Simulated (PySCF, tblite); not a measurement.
# C₅H₈GeN₂O: geometry, infrared bands and NMR shifts

Wanted: the infrared bands and NMR shifts of C₅H₈GeN₂O (`Cc1c[n]([GeH3])nc1C=O`), by calculation.

Computed with tblite 0.8.0 and PySCF 2.14.0, with density-fitted response routines of our own, on a single molecule in the gas phase. Atoms count from 0, in the outputs and in this text.

## Step 1: The starting structure

17 atoms, charge 0, multiplicity 1; geometry from: force field or distance geometry start.

Bonds of the start (Å): C0–C1 1.48, C1–C2 1.40, C2–N3 1.35, N3–Ge4 1.87, N3–N5 1.32, N5–C6 1.34, C6–C7 1.45, C7–O8 1.25, C6–C1 1.39, C0–H9 1.11, C0–H10 1.12, C0–H11 1.12, C2–H12 1.07, Ge4–H13 1.57, Ge4–H14 1.54, Ge4–H15 1.55, C7–H16 1.11.

## Step 2: Relaxing the molecule with GFN2-xTB

What the job is given:

```
{"job": {"kind": "relax", "xc": "GFN2-xTB", "basis": "xTB"}, "charge": 0, "multiplicity": 1}
C     -2.161200    -1.147900    -0.268300
C     -0.892400    -0.396700    -0.122900
C      0.373900    -0.948600     0.094800
N      1.274300     0.049400     0.172900
Ge     3.114300    -0.071000     0.460300
N      0.634000     1.190500     0.037900
C     -0.674500     0.972100    -0.144200
C     -1.679200     2.007900    -0.326500
O     -1.419900     3.231100    -0.344100
H     -2.977200    -0.727600     0.348500
H     -2.007100    -2.192800     0.112200
H     -2.424200    -1.251500    -1.349700
H      0.562000    -1.997900     0.175600
H      3.612000    -1.514100     0.087800
H      3.496900     0.176300     1.936100
H      3.891000     0.944100    -0.414600
H     -2.729900     1.688800    -0.465600
```

Command:

```bash
$ OMP_NUM_THREADS=1 python probes_run.py task.json out
```

One launch serves the whole session: the jobs run in the order shown.

The program printed:

```text
step      E/eV     max force
  0    -723.34595    3.391
  1    -723.49849    3.838
  2    -723.61366    0.628
  3    -723.64511    0.498
  4    -723.68802    0.571
  5    -723.70606    0.561
  6    -723.73321    0.306
  7    -723.74464    0.247
  8    -723.75498    0.272
  9    -723.76405    0.378
 10    -723.77361    0.344
 11    -723.78027    0.198
 12    -723.78407    0.107
 13    -723.78620    0.109
 14    -723.78794    0.118
 15    -723.78962    0.117
 16    -723.79106    0.112
 17    -723.79214    0.077
 18    -723.79291    0.078
 19    -723.79358    0.078
 20    -723.79437    0.072
 21    -723.79545    0.088
 22    -723.79685    0.097
 23    -723.79843    0.098
 24    -723.80014    0.126
 25    -723.80229    0.146
 26    -723.80525    0.170
 27    -723.80860    0.164
 28    -723.81128    0.119
 29    -723.81271    0.065
 30    -723.81330    0.058
 31    -723.81365    0.046
 32    -723.81390    0.040
 33    -723.81412    0.040
 34    -723.81438    0.052
 35    -723.81470    0.048
 36    -723.81498    0.041
 37    -723.81516    0.028
 38    -723.81526    0.025
 39    -723.81534    0.030
 40    -723.81543    0.026
 41    -723.81552    0.021
 42    -723.81561    0.023
 43    -723.81569    0.021
 44    -723.81576    0.022
 45    -723.81583    0.025
 46    -723.81591    0.029
 47    -723.81600    0.027
 48    -723.81610    0.025
 49    -723.81618    0.019
 50    -723.81624    0.019
 51    -723.81629    0.019
 52    -723.81635    0.019
 53    -723.81641    0.019
 54    -723.81647    0.022
 55    -723.81653    0.025
 56    -723.81658    0.023
 57    -723.81664    0.021
 58    -723.81670    0.023
 59    -723.81675    0.023
 60    -723.81681    0.020
 61    -723.81688    0.020
 62    -723.81696    0.020
 63    -723.81705    0.028
 64    -723.81715    0.033
 65    -723.81726    0.034
 66    -723.81737    0.027
 67    -723.81747    0.023
 68    -723.81757    0.029
 69    -723.81770    0.028
 70    -723.81786    0.033
 71    -723.81803    0.032
 72    -723.81817    0.028
 73    -723.81830    0.029
 74    -723.81845    0.029
 75    -723.81853    0.070
 76    -723.81872    0.042
 77    -723.81883    0.019
 78    -723.81892    0.018
 79    -723.81895    0.014
 80    -723.81898    0.010
 81    -723.81899    0.007
```

Along the way: (not every step is listed)

```
step  energy from step 0 (eV)  largest force (eV/Å)
   0                   0.0000                3.3909
   1                  -0.1525                3.8382
   2                  -0.2677                0.6280
   3                  -0.2992                0.4976
   4                  -0.3421                0.5713
   5                  -0.3601                0.5608
   6                  -0.3873                0.3059
   7                  -0.3987                0.2470
   8                  -0.4090                0.2724
  14                  -0.4420                0.1178
  20                  -0.4484                0.0720
  26                  -0.4593                0.1702
  32                  -0.4679                0.0401
  38                  -0.4693                0.0245
  44                  -0.4698                0.0220
  50                  -0.4703                0.0186
  56                  -0.4706                0.0228
  62                  -0.4710                0.0205
  68                  -0.4716                0.0295
  74                  -0.4725                0.0292
  76                  -0.4728                0.0417
  77                  -0.4729                0.0191
  78                  -0.4730                0.0178
  79                  -0.4730                0.0145
  80                  -0.4730                0.0102
  81                  -0.4730                0.0071
```

Close pairs (by a distance rule), those that changed most:

```csv
bond,before (Å),after (Å),change (Å)
Ge4–H13,1.571,1.497,-0.074
Ge4–H15,1.549,1.482,-0.067
Ge4–H14,1.545,1.492,-0.053
C7–O8,1.251,1.204,-0.047
C1–C6,1.386,1.422,+0.036
C0–H10,1.123,1.087,-0.035
C0–H11,1.118,1.090,-0.028
C1–C2,1.398,1.373,-0.025
```

The end geometry stands in the next job.

## Step 3: Harmonic vibrations with GFN2-xTB

What the job is given:

```
{"job": {"kind": "ir", "xc": "GFN2-xTB", "basis": "xTB"}, "charge": 0, "multiplicity": 1}
C     -2.202452    -1.143074    -0.244388
C     -0.872134    -0.490511    -0.113571
C      0.349310    -1.089344     0.075246
N      1.288143    -0.116007     0.134554
Ge     3.100225     0.011749     0.472824
N      0.739166     1.082409    -0.001863
C     -0.569856     0.898414    -0.156272
C     -1.508680     1.994059    -0.340762
O     -1.242765     3.166996    -0.388306
H     -2.884671    -0.775554     0.521295
H     -2.102854    -2.220486    -0.136029
H     -2.640062    -0.928427    -1.218795
H      0.620794    -2.123831     0.167259
H      3.671381    -1.344246     0.196978
H      3.238418     0.376095     1.912965
H      3.566178     1.071853    -0.451902
H     -2.557138     1.641933    -0.439145
```

The program printed:

```text
mode    cm-1     km/mol
  1      27.8      0.60
  2      80.4      2.45
  3      91.1      2.82
  4     101.0      6.83
  5     110.6      0.97
  6     176.9      1.29
  7     203.7      4.92
  8     292.0     11.56
  9     305.8      0.94
 10     315.4     18.94
 11     529.1      7.31
 12     554.5     71.36
 13     568.2     64.22
 14     613.1     22.77
 15     645.9     19.61
 16     659.6      1.39
 17     734.1    323.65
 18     785.1      8.25
 19     791.7    148.28
 20     820.2    124.30
 21     836.5     57.52
 22     918.0      0.77
 23     956.9      3.83
 24    1006.8     10.13
 25    1035.7      5.68
 26    1091.8     33.72
 27    1178.7     41.54
 28    1266.7    118.96
 29    1309.5     50.19
 30    1368.4      8.36
 31    1402.7      7.70
 32    1419.2     23.15
 33    1460.1    129.86
 34    1477.3      5.37
 35    1482.6      2.15
 36    1569.1      0.94
 37    1750.6    415.13
 38    2005.7    122.78
 39    2080.2    370.58
 40    2153.2    284.19
 41    2737.3    138.75
 42    3005.8     21.55
 43    3017.5     19.66
 44    3042.7     21.50
 45    3141.2     17.48
```

The strongest bands and the atoms that carry them (share of the mass-weighted mode):

```csv
cm⁻¹,km/mol,atoms
734,323.6,"H15 37 %, H13 36 %, H14 24 %"
792,148.3,"H13 46 %, H15 36 %, H14 16 %"
820,124.3,"H14 52 %, H15 22 %, H13 20 %"
1460,129.9,"C6 59 %, C1 17 %, N5 13 %"
1751,415.1,"C7 61 %, O8 38 %"
2080,370.6,"H14 69 %, H13 28 %"
2153,284.2,H15 90 %
2737,138.8,H16 94 %
```

## Step 4: NMR shieldings: PBE0/pcSseg-1

Settings changed since step 3:

```diff
@@ -1,2 +1,2 @@
-{"job": {"kind": "ir", "xc": "GFN2-xTB", "basis": "xTB"}, "charge": 0, "multiplicity": 1}
+{"job": {"kind": "nmr", "xc": "PBE0", "basis": "pcSseg-1"}, "charge": 0, "multiplicity": 1}
 C     -2.202452    -1.143074    -0.244388
```

Method: GIAO PBE0/pcSseg-1 NMR shielding, non-relativistic, gas phase.

The program printed:

```text
coarse grid: 68512 points
cycle   1  E = -2455.9086826397  dE =  1.056e+00  |g| = 1.164e+00  |ddm| = 4.172e+00
cycle   2  E = -2455.4397995703  dE =  4.689e-01  |g| = 1.883e+00  |ddm| = 3.446e+00
cycle   3  E = -2456.0568920470  dE = -6.171e-01  |g| = 4.215e-01  |ddm| = 2.946e+00
cycle   4  E = -2456.0869168437  dE = -3.002e-02  |g| = 9.654e-02  |ddm| = 4.170e-01
cycle   5  E = -2456.0878187993  dE = -9.020e-04  |g| = 3.875e-02  |ddm| = 1.014e-01
cycle   6  E = -2456.0881282202  dE = -3.094e-04  |g| = 1.379e-02  |ddm| = 4.158e-02
cycle   7  E = -2456.0881656361  dE = -3.742e-05  |g| = 3.353e-03  |ddm| = 1.212e-02
cycle   8  E = -2456.0881678802  dE = -2.244e-06  |g| = 1.057e-03  |ddm| = 3.925e-03
final grid: 145248 points
cycle   9  E = -2456.0882008567  dE =  4.825e-07  |g| = 1.984e-03  |ddm| = 3.922e-03
cycle  10  E = -2456.0881985953  dE =  2.261e-06  |g| = 3.984e-03  |ddm| = 5.255e-03
cycle  11  E = -2456.0882016077  dE = -3.012e-06  |g| = 2.613e-04  |ddm| = 3.657e-03
cycle  12  E = -2456.0882016233  dE = -1.563e-08  |g| = 2.862e-05  |ddm| = 2.610e-04
cycle  13  E = -2456.0882016235  dE = -1.546e-10  |g| = 1.487e-05  |ddm| = 3.453e-05
converged SCF energy = -2456.0882016235

GIAO shielding tensors (ppm)
atom      isotropic    diamagn.    paramagn.     s11        s22        s33       span
  0 C      176.560     243.608     -67.048    164.170    177.752    187.757     23.587
  1 C       57.221     270.667    -213.445     -7.637     25.033    154.269    161.906
  2 C       49.031     251.219    -202.188    -27.968     53.888    121.172    149.140
  3 N       33.811     336.460    -302.650    -90.250     40.146    151.536    241.786
  4 Ge    1471.653    2755.813   -1284.161   1369.371   1434.701   1610.886    241.515
  5 N     -114.489     327.520    -442.009   -391.975   -114.999    163.506    555.481
  6 C       31.859     255.524    -223.665    -43.803     20.991    118.389    162.192
  7 C        1.238     244.042    -242.804    -88.951     -4.042     96.708    185.659
  8 O     -340.146     394.471    -734.617  -1027.245   -406.054    412.861   1440.107
  9 H       29.076      28.156       0.920     24.330     27.042     35.857     11.527
 10 H       29.360      28.596       0.763     23.942     28.993     35.144     11.202
 11 H       29.113      28.024       1.089     24.444     26.910     35.987     11.543
 12 H       24.416      34.484     -10.068     21.189     23.722     28.336      7.148
 13 H       26.694      28.762      -2.068     19.441     22.957     37.684     18.244
 14 H       26.708      28.792      -2.084     20.324     22.008     37.791     17.467
 15 H       26.487      28.856      -2.369     19.128     22.534     37.799     18.670
 16 H       21.089      28.431      -7.343     17.550     22.039     23.677      6.127
```

Run time: 44 s. Hardware: 1 thread of Arm Neoverse V1, shared host; peak memory 0.88 GiB.

The references, computed at this level on geometries of the same kind, shield at (ppm): 1H TMS 31.72, 13C TMS 186.9, 15N NH3 267.7, 17O H2O 336.1, 73Ge GeMe4 1331. Their shielding less the atom's gives the shift. The references are single molecules in the gas phase, so shifts against H2O, NH3, PH3, H3PO4 or CFCl3 are not on the usual liquid scales and can be off by tens of ppm. Atoms listed in one row are averaged.

| atoms | environment | σ (ppm) | δ (ppm) |
| --- | --- | --- | --- |
| C7 | aldehyde carbonyl carbon | 1.2 | 185.7 |
| C6 | substituted aromatic carbon next to a ring nitrogen | 31.9 | 155.1 |
| C2 | aromatic CH next to a ring nitrogen | 49.0 | 137.9 |
| C1 | substituted aromatic carbon | 57.2 | 129.7 |
| C0 | methyl carbon on an aromatic ring | 176.6 | 10.4 |
| H16 | hydrogen on an aldehyde carbonyl carbon | 21.09 | 10.63 |
| H12 | hydrogen on an aromatic CH next to a ring nitrogen | 24.42 | 7.30 |
| H13, H14, H15 | hydrogen on a germanium bonded to N | 26.63 | 5.09 |
| H9, H10, H11 | hydrogen on a methyl carbon on an aromatic ring | 29.18 | 2.53 |
| N5 | pyridine-type nitrogen of an azole | -114.5 | 382.2 |
| N3 | pyrrole-type ring nitrogen | 33.8 | 233.9 |
| Ge4 | germanium bonded to N, 3 H | 1472 | -141 |
| O8 | aldehyde oxygen | -340.1 | 676.2 |

The run also stored atomic charges by several schemes (e):

| atoms | Mulliken | IAO | Hirshfeld | ESP fit |
| --- | --- | --- | --- | --- |
| C0 | -0.10 | -0.43 | -0.11 | -0.53 |
| C1 | -0.62 | -0.05 | -0.03 | 0.05 |
| C2 | 0.36 | -0.12 | -0.03 | -0.29 |
| N3 | -0.62 | -0.18 | -0.05 | 0.14 |
| Ge4 | 0.53 | 0.66 | 0.39 | 0.36 |
| N5 | -0.26 | -0.22 | -0.12 | -0.46 |
| C6 | 0.19 | 0.00 | 0.00 | 0.23 |
| C7 | 0.33 | 0.24 | 0.11 | 0.34 |
| O8 | -0.35 | -0.39 | -0.23 | -0.43 |

Mayer bond orders: C0–C1 1.06, C1–C2 1.48, C2–N3 1.08, N3–Ge4 0.62, N3–N5 1.23, N5–C6 1.41, C6–C7 1.03, C7–O8 2.01, C6–C1 1.17.

Ring of atoms C1, C2, N3, N5, C6: NICS(0) -12.0, NICS(1) -11.8, NICS(1)zz -28.5 ppm (means of both faces).

## Step 5: Results

| quantity | value |
| --- | --- |
| strongest single infrared mode (GFN2-xTB) | 1751 cm⁻¹, 415 km/mol |
| zero-point energy (GFN2-xTB) | 73.1 kcal/mol |
| 13C shifts against TMS (PBE0/pcSseg-1) | 185.7, 155.1, 137.9, 129.7, 10.4 ppm |
| 1H shifts against TMS (PBE0/pcSseg-1, means over atoms taken as alike) | 10.63, 7.30, 5.09, 2.53 ppm |
| 15N shifts against NH3 (PBE0/pcSseg-1) | 382.2, 233.9 ppm |
| 73Ge shifts against GeMe4 (PBE0/pcSseg-1) | -141 ppm |
| 17O shifts against H2O (PBE0/pcSseg-1) | 676.2 ppm |

In words: Over 81 steps the energy fell by 0.473 eV; of the close pairs, Ge4–H13 changed most, 1.571 to 1.497 Å. All 45 modes are real, so the xTB geometry is a minimum. The strongest single mode, at 1751 cm⁻¹, moves mainly C7 and O8. Unscaled tight-binding wavenumbers are off by several per cent, some by more. Its intensities can rank the bands wrongly. The most deshielded carbon is C7 (aldehyde carbonyl carbon), at 185.7 ppm: the double bond to the heteroatom, with no lone-pair donor beside it, deshields it most. The most deshielded hydrogen is H16 (hydrogen on an aldehyde carbonyl carbon), at 10.63 ppm: the C=O anisotropy and electron withdrawal place aldehyde protons far downfield. At PBE0/pcSseg-1: Shielding is most anisotropic at O8 (span 1440 ppm, paramagnetic term -735 ppm). NICS(1)zz of -29 ppm above the planar ring from C1 marks a diatropic (aromatic) ring current. Spin-orbit coupling is left out, which matters for shieldings and couplings at and beside the heavy atoms.
